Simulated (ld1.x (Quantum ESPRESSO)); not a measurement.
# Molybdenum: generating and testing a PAW potential, part 2 of 2

Task: generate the file, and judge it by its errors in other configurations, its logarithmic derivatives, its ghosts and its cutoff.

ld1.x (Quantum ESPRESSO) 7.5; LDA (PW92), scalar-relativistic. Step numbers count through all parts.

## 3. Testing the new file in other configurations

Mo.test.in

```
 &input
   title='Mo', zed=42., rel=1, dft='PW', iswitch=2,
   config='[Kr] 4d5 5s1 5p0'
 /
 &test
   file_pseudo='Mo.UPF', nconf=10,
   configts(1)='4s2 4p6 4d5 5s1 5p0',
   configts(2)='4s2 4p6 4d5 5s0 5p0',
   configts(3)='4s2 4p6 4d4 5s0 5p0',
   configts(4)='4s2 4p6 4d3 5s0 5p0',
   configts(5)='4s2 4p6 4d2 5s0 5p0',
   configts(6)='4s2 4p6 4d4 5s1 5p0',
   configts(7)='4s2 4p6 4d4 5s1 5p1',
   configts(8)='4s2 4p6 4d5.5 5s0.5 5p0',
   configts(9)='4s2 4p6 4d5 5s1 5p0', lsdts(9)=1,
   configts(10)='4s2 4p6 4d5 5s0 5p0', lsdts(10)=1
 /
```

On the command line:

```sh
ld1.x < Mo.test.in > Mo.test.out
```

Mo.test.out, the pseudopotential blocks:

```text
     ---------------------- Testing the pseudopotential ----------------------

     Mo
     scalar relativistic calculation

     atomic number is 42.00   valence charge is 14.00
     dft =SLA  PW   NOGX NOGC   lsd =0 sic =0 latt =0  beta=0.20 tr2=1.0E-14
     mesh =1229 r(mesh) = 100.71859 xmin = -7.00 dx = 0.01250

     n l     nl             e AE (Ry)        e PS (Ry)    De AE-PS (Ry)
     1 0     4S   1( 2.00)       -4.73513       -4.73511       -0.00002
     2 1     4P   1( 6.00)       -2.83630       -2.83629       -0.00002
     3 2     4D   1( 5.00)       -0.28905       -0.28904       -0.00001
     2 0     5S   1( 1.00)       -0.31766       -0.31766       -0.00000
     3 1     5P   1( 0.00)       -0.08532       -0.08532       -0.00000

     eps = 8.7E-17  iter =  6

     Etot =   -8088.838139 Ry,   -4044.419069 Ha, -110054.249435 eV
     Etotps =  -354.594086 Ry,    -177.297043 Ha,   -4824.498324 eV

     Ekin =     194.097170 Ry,      97.048585 Ha,    2640.826525 eV
     Encl =    -423.112964 Ry,    -211.556482 Ha,   -5756.745144 eV
     Ehrt =     112.834980 Ry,      56.417490 Ha,    1535.198118 eV
     Ecxc =    -238.413273 Ry,    -119.206636 Ha,   -3243.777823 eV
     (Ecc =      -0.025144 Ry,      -0.012572 Ha,      -0.342098 eV)

     ---------------------- End of pseudopotential test ----------------------

     ---------------------- Testing the pseudopotential ----------------------

     Mo
     [...]
     n l     nl             e AE (Ry)        e PS (Ry)    De AE-PS (Ry)
     1 0     4S   1( 2.00)       -5.23802       -5.23821        0.00019
     2 1     4P   1( 6.00)       -3.34134       -3.34150        0.00017
     3 2     4D   1( 5.00)       -0.78342       -0.78344        0.00002
     2 0     5S   1( 0.00)       -0.74546       -0.74538       -0.00007
     3 1     5P   1( 0.00)       -0.44582       -0.44581       -0.00002

     eps = 6.2E-15  iter =  8

     Etot =   -8088.310570 Ry,   -4044.155285 Ha, -110047.071493 eV
     Etotps =  -354.066460 Ry,    -177.033230 Ha,   -4817.319606 eV
     dEtot_ae =       0.527569 Ry
     dEtot_ps =       0.527626 Ry,   Delta E=      -0.000057 Ry

     [...]
     ---------------------- End of pseudopotential test ----------------------

     ---------------------- Testing the pseudopotential ----------------------

     Mo
     [...]
     n l     nl             e AE (Ry)        e PS (Ry)    De AE-PS (Ry)
     1 0     4S   1( 2.00)       -6.09115       -6.09096       -0.00020
     2 1     4P   1( 6.00)       -4.18199       -4.18186       -0.00013
     3 2     4D   1( 4.00)       -1.54769       -1.54764       -0.00005
     2 0     5S   1( 0.00)       -1.32284       -1.32281       -0.00003
     3 1     5P   1( 0.00)       -0.94218       -0.94221        0.00003

     eps = 6.1E-15  iter =  8

     Etot =   -8087.156557 Ry,   -4043.578279 Ha, -110031.370356 eV
     Etotps =  -352.912446 Ry,    -176.456223 Ha,   -4801.618445 eV
     dEtot_ae =       1.681581 Ry
     dEtot_ps =       1.681640 Ry,   Delta E=      -0.000059 Ry

     [...]
     ---------------------- End of pseudopotential test ----------------------

     ---------------------- Testing the pseudopotential ----------------------

     Mo
     [...]
     n l     nl             e AE (Ry)        e PS (Ry)    De AE-PS (Ry)
     1 0     4S   1( 2.00)       -7.08393       -7.08287       -0.00106
     2 1     4P   1( 6.00)       -5.15527       -5.15440       -0.00087
     3 2     4D   1( 3.00)       -2.43373       -2.43328       -0.00045
     2 0     5S   1( 0.00)       -1.97906       -1.97914        0.00008
     3 1     5P   1( 0.00)       -1.52343       -1.52352        0.00009

     eps = 4.2E-16  iter = 10

     Etot =   -8085.174857 Ry,   -4042.587428 Ha, -110004.407948 eV
     Etotps =  -350.930897 Ry,    -175.465449 Ha,   -4774.658093 eV
     dEtot_ae =       3.663282 Ry
     dEtot_ps =       3.663189 Ry,   Delta E=       0.000092 Ry

     [...]
     ---------------------- End of pseudopotential test ----------------------

     ---------------------- Testing the pseudopotential ----------------------

     Mo
     [...]
     n l     nl             e AE (Ry)        e PS (Ry)    De AE-PS (Ry)
     1 0     4S   1( 2.00)       -8.18453       -8.18196       -0.00258
     2 1     4P   1( 6.00)       -6.23060       -6.22844       -0.00216
     3 2     4D   1( 2.00)       -3.41717       -3.41581       -0.00136
     2 0     5S   1( 0.00)       -2.69999       -2.70030        0.00031
     3 1     5P   1( 0.00)       -2.17466       -2.17480        0.00014

     eps = 4.3E-16  iter = 12

     Etot =   -8082.256974 Ry,   -4041.128487 Ha, -109964.708134 eV
     Etotps =  -348.013682 Ry,    -174.006841 Ha,   -4734.967358 eV
     dEtot_ae =       6.581164 Ry
     dEtot_ps =       6.580405 Ry,   Delta E=       0.000760 Ry

     [...]
     ---------------------- End of pseudopotential test ----------------------

     ---------------------- Testing the pseudopotential ----------------------

     Mo
     [...]
     n l     nl             e AE (Ry)        e PS (Ry)    De AE-PS (Ry)
     1 0     4S   1( 2.00)       -5.47342       -5.47297       -0.00045
     2 1     4P   1( 6.00)       -3.56517       -3.56482       -0.00035
     3 2     4D   1( 4.00)       -0.95352       -0.95340       -0.00012
     2 0     5S   1( 1.00)       -0.82922       -0.82926        0.00003
     3 1     5P   1( 0.00)       -0.50782       -0.50783        0.00001

     eps = 3.6E-15  iter = 14

     Etot =   -8088.231017 Ry,   -4044.115508 Ha, -110045.989121 eV
     Etotps =  -353.987048 Ry,    -176.993524 Ha,   -4816.239147 eV
     dEtot_ae =       0.607122 Ry
     dEtot_ps =       0.607038 Ry,   Delta E=       0.000084 Ry

     [...]
     ---------------------- End of pseudopotential test ----------------------

     ---------------------- Testing the pseudopotential ----------------------

     Mo
     [...]
     n l     nl             e AE (Ry)        e PS (Ry)    De AE-PS (Ry)
     1 0     4S   1( 2.00)       -5.03413       -5.03369       -0.00044
     2 1     4P   1( 6.00)       -3.12537       -3.12502       -0.00035
     3 2     4D   1( 4.00)       -0.51894       -0.51882       -0.00012
     2 0     5S   1( 1.00)       -0.43660       -0.43662        0.00002
     3 1     5P   1( 1.00)       -0.16336       -0.16336       -0.00000

     eps = 5.6E-16  iter = 11

     Etot =   -8088.561577 Ry,   -4044.280789 Ha, -110050.486625 eV
     Etotps =  -354.317681 Ry,    -177.158840 Ha,   -4820.737632 eV
     dEtot_ae =       0.276561 Ry
     dEtot_ps =       0.276406 Ry,   Delta E=       0.000156 Ry

     [...]
     ---------------------- End of pseudopotential test ----------------------

     ---------------------- Testing the pseudopotential ----------------------

     Mo
     [...]
     n l     nl             e AE (Ry)        e PS (Ry)    De AE-PS (Ry)
     1 0     4S   1( 2.00)       -4.65214       -4.65230        0.00016
     2 1     4P   1( 6.00)       -2.75714       -2.75726        0.00012
     3 2     4D   1( 5.50)       -0.23248       -0.23248        0.00000
     2 0     5S   1( 0.50)       -0.29362       -0.29358       -0.00004
     3 1     5P   1( 0.00)       -0.07324       -0.07323       -0.00001

     eps = 7.8E-16  iter =  9

     Etot =   -8088.815530 Ry,   -4044.407765 Ha, -110053.941826 eV
     Etotps =  -354.571428 Ry,    -177.285714 Ha,   -4824.190035 eV
     dEtot_ae =       0.022609 Ry
     dEtot_ps =       0.022659 Ry,   Delta E=      -0.000050 Ry

     [...]
     ---------------------- End of pseudopotential test ----------------------

     ---------------------- Testing the pseudopotential ----------------------

     Mo
     [...]
     n l     nl             e AE (Ry)        e PS (Ry)    De AE-PS (Ry)
     1 0     4S   1( 1.00)       -4.77080       -4.77041       -0.00039
     2 1     4P   1( 3.00)       -2.87990       -2.87983       -0.00007
     3 2     4D   1( 5.00)       -0.34323       -0.34330        0.00007
     2 0     5S   1( 1.00)       -0.35521       -0.35508       -0.00013
     3 1     5P   1( 0.00)       -0.10386       -0.10390        0.00004
     1 0     4S   2( 1.00)       -4.58685       -4.58711        0.00025
     2 1     4P   2( 3.00)       -2.67889       -2.67892        0.00003
     3 2     4D   2( 0.00)       -0.12618       -0.12609       -0.00009
     2 0     5S   2( 0.00)       -0.20041       -0.20049        0.00008
     3 1     5P   2( 0.00)       -0.02307       -0.02309        0.00002

     eps = 9.9E-15  iter = 25

     Etot =   -8089.138066 Ry,   -4044.569033 Ha, -110058.330150 eV
     Etotps =  -354.894194 Ry,    -177.447097 Ha,   -4828.581498 eV
     dEtot_ae =      -0.299927 Ry
     dEtot_ps =      -0.300108 Ry,   Delta E=       0.000181 Ry

     [...]
     ---------------------- End of pseudopotential test ----------------------

     ---------------------- Testing the pseudopotential ----------------------

     Mo
     [...]
     n l     nl             e AE (Ry)        e PS (Ry)    De AE-PS (Ry)
     1 0     4S   1( 1.00)       -5.28917       -5.28882       -0.00035
     2 1     4P   1( 3.00)       -3.40024       -3.40029        0.00005
     3 2     4D   1( 5.00)       -0.84872       -0.84877        0.00006
     2 0     5S   1( 0.00)       -0.78510       -0.78472       -0.00038
     3 1     5P   1( 0.00)       -0.46902       -0.46906        0.00004
     1 0     4S   2( 1.00)       -5.10031       -5.10068        0.00037
     2 1     4P   2( 3.00)       -3.19511       -3.19512        0.00001
     3 2     4D   2( 0.00)       -0.63615       -0.63593       -0.00022
     2 0     5S   2( 0.00)       -0.64735       -0.64741        0.00006
     3 1     5P   2( 0.00)       -0.38058       -0.38050       -0.00008

     eps = 7.1E-15  iter = 12

     Etot =   -8088.570932 Ry,   -4044.285466 Ha, -110050.613903 eV
     Etotps =  -354.327200 Ry,    -177.163600 Ha,   -4820.867151 eV
     dEtot_ae =       0.267207 Ry
     dEtot_ps =       0.266886 Ry,   Delta E=       0.000320 Ry

     [...]
     ---------------------- End of pseudopotential test ----------------------
```

Excitation and ionisation energies from 4s2 4p6 4d5 5s1 5p0, with the error of the potential. Spin-polarised rows fill open shells by Hund's rule and count from the unpolarised reference.

```tsv
valence configuration	charge	ΔE all-electron (eV)	error AE − PS (meV)
4s2 4p6 4d5 5s0 5p0	+1	7.178	-0.8
4s2 4p6 4d4 5s0 5p0	+2	22.879	-0.8
4s2 4p6 4d3 5s0 5p0	+3	49.841	+1.3
4s2 4p6 4d2 5s0 5p0	+4	89.541	+10
4s2 4p6 4d4 5s1 5p0	+1	8.260	+1.1
4s2 4p6 4d4 5s1 5p1	0	3.763	+2.1
4s2 4p6 4d5.5 5s0.5 5p0	0	0.308	-0.7
4s2 4p6 4d5 5s1 5p0 (spin-polarised)	0	-4.081	+2.5
4s2 4p6 4d5 5s0 5p0 (spin-polarised)	+1	3.636	+4.4
```

## 4. Logarithmic derivatives

Taken from the files of the generation run. The phase is arctan(r·u′/u) with u = r·R, unwrapped, with energies in Ry. A pole is an energy at which the radial function vanishes at the test radius. The pseudo phase is shifted by a multiple of π to meet the all-electron one at the reference energy. Levels narrower than the energy grid can be missing from the poles. Left out: p, where the overlap operator is not positive , so their phases aren't trusted. The last column is the largest difference on the grid between −1 and +1 Ry.

| channel | radius (bohr) | reference (Ry) | poles AE | poles PS | window around the reference with phases within 0.05 rad (Ry) | largest difference near zero (rad) |
| --- | --- | --- | --- | --- | --- | --- |
| s | 2.16 | -0.32 | -4.52 | -4.52 | the whole range | 0.001 |
| d | 2.16 | -0.29 | 0.92 | 0.92 | the whole range | 0.000 |

Phases (rad) along the scan:

```
E (Ry)    s AE    s PS    d AE    d PS
 -7.00   1.351   1.351   1.391   1.391
 -6.48   1.330   1.330   1.383   1.383
 -5.96   1.294   1.294   1.374   1.374
 -5.44   1.202   1.202   1.364   1.364
 -4.92  -0.142  -0.142   1.352   1.351
 -4.40  -1.626  -1.626   1.337   1.337
 -3.88  -1.726  -1.726   1.318   1.318
 -3.36  -1.774  -1.774   1.295   1.295
 -2.84  -1.811  -1.811   1.262   1.262
 -2.32  -1.849  -1.849   1.214   1.214
 -1.80  -1.895  -1.895   1.133   1.133
 -1.28  -1.954  -1.954   0.966   0.965
 -0.76  -2.039  -2.039   0.441   0.441
 -0.24  -2.177  -2.177  -0.852  -0.852
  0.28  -2.429  -2.429  -1.371  -1.371
  0.80  -2.923  -2.922  -1.545  -1.545
  1.32  -3.611  -3.610  -1.639  -1.639
  1.84  -4.079  -4.077  -1.709  -1.709
  2.36  -4.316  -4.315  -1.774  -1.774
  2.88  -4.448  -4.446  -1.847  -1.848
  3.40  -4.529  -4.528  -1.948  -1.948
  3.92  -4.586  -4.584  -2.111  -2.114
  4.44  -4.628  -4.626  -2.438  -2.447
  4.96  -4.660  -4.658  -3.125  -3.152
```

## 5. Cutoff and ghost test in a Bessel basis

A separate test, outside the generator: the pseudo-atom's Hamiltonian at the reference potential is diagonalised in spherical Bessel functions j_l(qr) that vanish at 20 bohr, with q² up to the cutoff.

No cutoffs are read. The overlap operator is not positive in p (lowest eigenvalue -0.126), so the test is not defined there. The ghost test is not conclusive.

## 6. Results

What follows sums up all 2 parts.

| quantity | value |
| --- | --- |
| cutoffs | not determined |
| bound ghosts | not determined |
| largest test error (AE − PS), unpolarised tests | +10 meV, for 4s2 4p6 4d2 5s0 5p0 |
| largest phase difference near zero energy, channels read | 0.001 rad |
| lowest eigenvalue of the overlap (Bessel basis) | -0.126 (p) |

The overlap operator is not positive definite in p, so a plane-wave run would break down once the basis is large enough. By total energies transferability is good: the largest error is 10 meV on 89.5 eV, for 4s2 4p6 4d2 5s0 5p0. No cutoffs are read. Ghosts could not be judged. Near zero energy the phases of the channels with partial waves that could be evaluated agree within 0.001 rad. All of this concerns the isolated atom, not yet a solid.

Cost: the run behind this took 2.6 s on one thread of Arm Neoverse V1. The machine was shared with other jobs, which can slow a run.
